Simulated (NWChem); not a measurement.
**A workflow on the pair AlH3S···CS2**

We compute the energy (singlet CH3AlS3, wB97X-D3/def2-SVP), then the energy (singlet AlH3S, wB97X-D3/def2-SVP), then a single-point energy (singlet CS2, wB97X-D3/def2-SVP), then a single-point energy (singlet AlH3S, wB97X-D3/def2-SVP), then the energy (singlet CS2, wB97X-D3/def2-SVP) of CH3AlS3 and its partners. 

Program for the calculation: NWChem 7.3.0.

## Step 1: Starting point

CH3AlS3 has 8 atoms, charge 0, and is taken as a singlet. The two molecules were placed rigidly side by side, at 1 times their contact distance; the pair isn't optimised.

Bond lengths: Al1–S2 2.181 Å, S6–C7 1.548 Å, C7–S8 1.548 Å, Al1–H3 1.579 Å, Al1–H4 1.581 Å, S2–H5 1.344 Å. Angles: S6–C7–S8 180.0°, Al1–S2–H5 93.7°, S2–Al1–H3 116.5°, S2–Al1–H4 118.9°, H3–Al1–H4 124.6°.

## Step 2: The energy at wB97X-D3/def2-SVP (run 1)

Contents of ch3als3.nw:

```
start ch3als3
memory stack 880 mb heap 220 mb global 1100 mb
charge 0
geometry units au noautosym nocenter noautoz
   Al  -1.18311973  -0.09350365  -0.32771630
   S    2.11483030  -0.62054826   2.08792060
   H   -3.76372973  -1.20069419   0.67912977
   H   -0.85241766   1.34306615  -2.92552281
   H    3.68443682   0.57167995   0.48618874
   S   -5.72823232  -7.12086598  -5.35380198
   C   -5.53107719  -4.20696499  -5.53113388
   S   -5.33390316  -1.29306400  -5.70848468
end
basis spherical bse
   * library def2-SVP
end
dft
   xc wb97x-d3
   grid fine
   convergence energy 1e-08
   maxiter 100
   mulliken
   print low
end
task dft energy
```

Command:

```bash
nwchem ch3als3.nw > ch3als3.out
```

Output:

```text
[...]
 d= 0,ls=0.0,diis     1  -1476.3422204873 -1.79D+03  8.86D-03  6.34D-01     2.5
[...]
 d= 0,ls=0.0,diis    10  -1476.4271162900 -5.83D-09  4.02D-07  3.98D-10    26.1
         Total DFT energy =    -1476.427116290019
      One electron energy =    -2657.147133955730
           Coulomb energy =      972.664164786178
    Exchange-Corr. energy =     -102.161923486776
 Nuclear repulsion energy =      310.219751379182
    Dispersion correction =       -0.001975012872
[...]
      Total Density - Mulliken Population Analysis
     ---------------------------------------------
    Atom       Charge   Shell Charges
 -----------   ------   -------------------------------------------------------
    1 Al  13    12.47   2.00  1.98  0.93  0.11  5.92  0.85  0.52  0.15
    2 S   16    16.31   2.00  1.98  1.22  0.63  5.93  1.84  2.67  0.04
    3 H    1     1.16   0.71  0.44  0.01
    4 H    1     1.18   0.71  0.46  0.01
    5 H    1     0.90   0.71  0.17  0.03
    6 S   16    16.04   2.00  1.99  1.24  0.71  5.93  1.83  2.28  0.07
    7 C    6     5.91   1.99  1.02  0.17  1.92  0.75  0.05
    8 S   16    16.03   2.00  1.98  1.25  0.70  5.93  1.83  2.27  0.07
[...]
```

Run time: 27 s. Hardware: 1 thread of AMD EPYC 9B45 (Zen 5), shared host; peak memory 0.13 GiB.

## Step 3: AlH3S: the energy at wB97X-D3/def2-SVP (run 2)

Contents of a.nw:

```
start a
memory stack 880 mb heap 220 mb global 1100 mb
geometry units bohr noautosym nocenter noautoz
  Al -1.18311973 -0.09350365 -0.32771630
  S   2.11483030 -0.62054826  2.08792060
  H  -3.76372973 -1.20069419  0.67912977
  H  -0.85241766  1.34306615 -2.92552281
  H   3.68443682  0.57167995  0.48618874
end
basis spherical bse
  * library def2-SVP
end
dft
  xc wb97x-d3
  grid fine
  convergence energy 1e-08
  iterations 100
  mulliken
  print low
end
task dft energy
```

Command:

```bash
nwchem a.nw > a.out
```

Output:

```text
[...]
 d= 0,ls=0.0,diis     1   -642.2137799462 -7.16D+02  8.63D-03  1.66D-01     0.7
[...]
 d= 0,ls=0.0,diis     8   -642.2392017644 -3.24D-09  1.12D-06  1.34D-09     5.2
         Total DFT energy =     -642.239201764433
      One electron energy =    -1035.690838160090
           Coulomb energy =      365.085904802681
    Exchange-Corr. energy =      -45.448670299112
 Nuclear repulsion energy =       73.814899831758
    Dispersion correction =       -0.000497939670
[...]
      Total Density - Mulliken Population Analysis
     ---------------------------------------------
    Atom       Charge   Shell Charges
 -----------   ------   -------------------------------------------------------
    1 Al  13    12.45   2.00  1.98  0.93  0.11  5.92  0.85  0.50  0.15
    2 S   16    16.31   2.00  1.98  1.21  0.63  5.93  1.84  2.68  0.04
    3 H    1     1.17   0.71  0.45  0.01
    4 H    1     1.18   0.71  0.46  0.01
    5 H    1     0.90   0.71  0.16  0.03
[...]
```

Wall time 5.7 s (1 thread of AMD EPYC 9B45 (Zen 5), shared host); peak memory 0.12 GiB.

## Step 4: CS2: a single-point energy at wB97X-D3/def2-SVP (run 3)

Contents of mymol.nw:

```
start mymol
title "CS2"
memory 2200 mb
charge 0

geometry units angstrom noautosym nocenter noautoz
S       -3.031250      -3.768200      -2.833110
C       -2.926920      -2.226230      -2.926950
S       -2.822580      -0.684260      -3.020800
end

basis spherical bse
* library def2-SVP
end

dft
xc wb97x-d3
grid fine
convergence energy 1e-08
maxiter 100
mulliken
print low
end

task dft energy
```

Command:

```bash
nwchem mymol.nw > mymol.out
```

Output:

```text
[...]
 d= 0,ls=0.0,diis     1   -834.1274452393 -9.43D+02  1.52D-02  4.59D-01     0.5
[...]
 d= 0,ls=0.0,diis     8   -834.1857927521 -8.05D-10  1.10D-06  6.47D-09     3.8
         Total DFT energy =     -834.185792752129
      One electron energy =    -1367.519450301539
           Coulomb energy =      480.678025744058
    Exchange-Corr. energy =      -56.710753944480
 Nuclear repulsion energy =      109.366455866360
    Dispersion correction =       -0.000070116529
[...]
      Total Density - Mulliken Population Analysis
     ---------------------------------------------
    Atom       Charge   Shell Charges
 -----------   ------   -------------------------------------------------------
    1 S   16    16.05   2.00  1.99  1.24  0.71  5.93  1.83  2.29  0.07
    2 C    6     5.91   1.99  1.02  0.17  1.92  0.75  0.05
    3 S   16    16.05   2.00  1.99  1.24  0.71  5.93  1.83  2.29  0.07
[...]
```

Wall time 4.5 s (1 thread of AMD EPYC 9B45 (Zen 5), shared host); peak memory 0.12 GiB.

## Step 5: AlH3S among ghost functions: the energy at wB97X-D3/def2-SVP (with ghost functions) (run 4)

Contents of a.nw:

```
start a
title "AlH3S wB97X-D3"
memory 2200 mb
geometry noautosym nocenter noautoz
 Al   -0.626080   -0.049480   -0.173420
 S     1.119120   -0.328380    1.104880
 H    -1.991680   -0.635380    0.359380
 H    -0.451080    0.710720   -1.548120
 H     1.949720    0.302520    0.257280
 bqS     -3.031250    -3.768200    -2.833110
 bqC     -2.926920    -2.226230    -2.926950
 bqS     -2.822580    -0.684260    -3.020800
end
basis spherical bse
 Al library def2-SVP
 S library def2-SVP
 H library def2-SVP
 bqS library S def2-SVP
 bqC library C def2-SVP
end
dft
 xc wb97x-d3
 mult 1
 grid fine
 convergence energy 1e-08
 iterations 100
 mulliken
 print low
end
task dft energy
```

Command:

```bash
nwchem a.nw > a.out
```

Output:

```text
[...]
 d= 0,ls=0.0,diis     1   -642.2140516634 -7.16D+02  4.39D-03  1.67D-01     2.0
[...]
 d= 0,ls=0.0,diis     8   -642.2395035677 -3.36D-09  5.81D-07  1.39D-09    18.0
         Total DFT energy =     -642.239503567726
      One electron energy =    -1035.687160630116
           Coulomb energy =      365.081255965681
    Exchange-Corr. energy =      -45.448006041719
 Nuclear repulsion energy =       73.814905078071
    Dispersion correction =       -0.000497939643
[...]
      Total Density - Mulliken Population Analysis
     ---------------------------------------------
    Atom       Charge   Shell Charges
 -----------   ------   -------------------------------------------------------
    1 Al  13    12.45   2.00  1.98  0.93  0.10  5.92  0.85  0.51  0.15
    2 S   16    16.31   2.00  1.98  1.22  0.63  5.93  1.84  2.67  0.04
    3 H    1     1.16   0.71  0.44  0.01
    4 H    1     1.18   0.71  0.46  0.01
    5 H    1     0.90   0.71  0.16  0.03
    6 X    0     0.00   0.00  0.00 -0.00  0.00  0.00 -0.00  0.00 -0.00
    7 X    0    -0.00  -0.00  0.00 -0.00  0.00 -0.00 -0.00
    8 X    0    -0.00  -0.00 -0.00  0.00 -0.00 -0.00  0.00 -0.00 -0.00
[...]
```

Run time: 19 s. Hardware: 1 thread of AMD EPYC 9B45 (Zen 5), shared host; peak memory 0.13 GiB.

## Step 6: CS2 among ghost functions: a single-point energy at wB97X-D3/def2-SVP (with ghost functions) (run 5)

Contents of cs2.nw:

```
start cs2
memory total 2200 mb
charge 0

geometry units atomic noautosym nocenter noautoz
S   -5.72823232  -7.12086598  -5.35380198
C   -5.53107719  -4.20696499  -5.53113388
S   -5.33390316  -1.29306400  -5.70848468
bqAl    -1.183120    -0.093504    -0.327716
bqS      2.114830    -0.620548     2.087921
bqH     -3.763730    -1.200694     0.679130
bqH     -0.852418     1.343066    -2.925523
bqH      3.684437     0.571680     0.486189
end

basis spherical bse
S library def2-SVP
C library def2-SVP
bqAl library Al def2-SVP
bqS library S def2-SVP
bqH library H def2-SVP
end

dft
xc wb97x-d3
grid fine
convergence energy 1e-08
maxiter 100
mulliken
print low
end

task dft energy
```

Command:

```bash
nwchem cs2.nw > cs2.out
```

Output:

```text
[...]
 d= 0,ls=0.0,diis     1   -834.1278931838 -9.43D+02  7.56D-03  4.62D-01     1.9
[...]
 d= 0,ls=0.0,diis     8   -834.1865884751 -2.17D-10  3.46D-06  1.30D-07    17.9
         Total DFT energy =     -834.186588475090
      One electron energy =    -1367.474161898447
           Coulomb energy =      480.628452460165
    Exchange-Corr. energy =      -56.707256985778
 Nuclear repulsion energy =      109.366448065538
    Dispersion correction =       -0.000070116568
[...]
      Total Density - Mulliken Population Analysis
     ---------------------------------------------
    Atom       Charge   Shell Charges
 -----------   ------   -------------------------------------------------------
    1 S   16    16.04   2.00  1.99  1.24  0.71  5.93  1.83  2.28  0.07
    2 C    6     5.91   1.99  1.02  0.17  1.92  0.75  0.05
    3 S   16    16.03   2.00  1.98  1.24  0.69  5.93  1.83  2.28  0.07
    4 X    0     0.01  -0.00 -0.00 -0.00  0.00 -0.00  0.00  0.01  0.00
    5 X    0     0.00   0.00 -0.00 -0.00  0.00 -0.00 -0.00 -0.00 -0.00
    6 X    0     0.00  -0.00  0.00  0.00
    7 X    0     0.00   0.00  0.00  0.00
    8 X    0    -0.00   0.00 -0.00 -0.00
[...]
```

Wall time 19 s (1 thread of AMD EPYC 9B45 (Zen 5), shared host); peak memory 0.13 GiB.

## Step 7: Outcome

| quantity | value |
| --- | --- |
| run 1, wB97X-D3/def2-SVP: total energy | -1476.42712 Eh |
| run 1, wB97X-D3/def2-SVP: dispersion energy | -5.19 kJ/mol |
| AlH3S: total energy | -642.23920 Eh |
| AlH3S: dispersion energy | -1.31 kJ/mol |
| CS2: total energy | -834.18579 Eh |
| CS2: dispersion energy | -0.18 kJ/mol |
| AlH3S among ghost functions: total energy | -642.23950 Eh |
| AlH3S among ghost functions: dispersion energy | -1.31 kJ/mol |
| CS2 among ghost functions: total energy | -834.18659 Eh |
| CS2 among ghost functions: dispersion energy | -0.18 kJ/mol |
| interaction energy of the rigid parts AlH3S and CS2 (parts in their own basis; closest atoms 3.12 Å apart) | -0.058 eV |
| interaction energy of the rigid parts AlH3S and CS2 (parts in the whole basis, counterpoise; closest atoms 3.12 Å apart) | -0.028 eV |

The interaction energy of the rigid parts AlH3S and CS2 (parts in their own basis; closest atoms 3.12 Å apart) is −0.06 eV (−1.3 kcal/mol): the parts attract. Without counterpoise this holds the superposition error of the basis. The interaction energy of the rigid parts AlH3S and CS2 (parts in the whole basis, counterpoise; closest atoms 3.12 Å apart) is −0.03 eV (−0.6 kcal/mol): the parts attract. The basis-set superposition error is 2.9 kJ/mol. Mulliken charges (AlH3S) run from -0.31 on S2 to +0.55 on Al1. Mulliken charges (CS2) run from -0.05 on S1 to +0.09 on C2; they depend strongly on the basis.
